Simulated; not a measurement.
WS: the effect of Hubbard term

Crystal: WS.

```
W S
1.0
     3.00789    0.00000    0.00000
     0.00000    3.00789    0.00000
     0.00000    0.00000    3.00789
W S
1 1
Direct
  0.50000 0.50000 0.50000
  0.00000 0.00000 0.00000
```

The cell was built by a generator and needn't be a form met in nature.

Alike in all runs:

- Program: an electronic-structure code
- Task: band structure
- Functional: LDA
- Potentials or basis: built-in PAW
- Cutoff: 420 eV (not typed: the program's choice for these potentials)
- k mesh: 9 × 9 × 9
- Occupations: fermi-dirac, width 0.05 eV
- Spin: no spin polarisation
- Path: [["G", "X", "M", "G", "R", "X"], ["M", "R"]]
- Points for each segment of the path: 14
- Hubbard projectors: ortho-atomic (the default)
- Double counting: fll (the default)

Problem. One run gave: pressure 29.6 GPa. Which Hubbard term did it use?
A. none
B. W d U = 4 eV
C. W d U = 1 eV
D. W d U = 5 eV
E. W d U = 8 eV

Solution. E.

```csv
Hubbard term,pressure (GPa)
none,-11.5
W d U = 1 eV,-11.4
W d U = 2 eV,-11.2
W d U = 3 eV,-10.9
W d U = 4 eV,-10.4
W d U = 5 eV,-8.9
W d U = 6 eV,-7.0
W d U = 8 eV,29.6
```

Caveats: the PAW data sets come from PBE, with cores solved anew for the run's functional, which leaves a small shift of forces and pressure; U without spin polarisation on a metal has little footing (some runs); the pressure on the cell as given is tens of GPa (some runs).

Wall times with 2 atoms in the input: LDA band structure, 1.2 s; LDA+U band structure (7 runs), 1.6 to 3.9 s each. They ran on 2 threads of Arm Neoverse V2. Launch command: `dft run input.yaml --threads 2 --pin off --max-ram 5632MiB --backend cpu --events-out ev --progress --plain --runs-dir out`. This isn't a like-for-like benchmark. The hosts were shared, and the program was a development build.
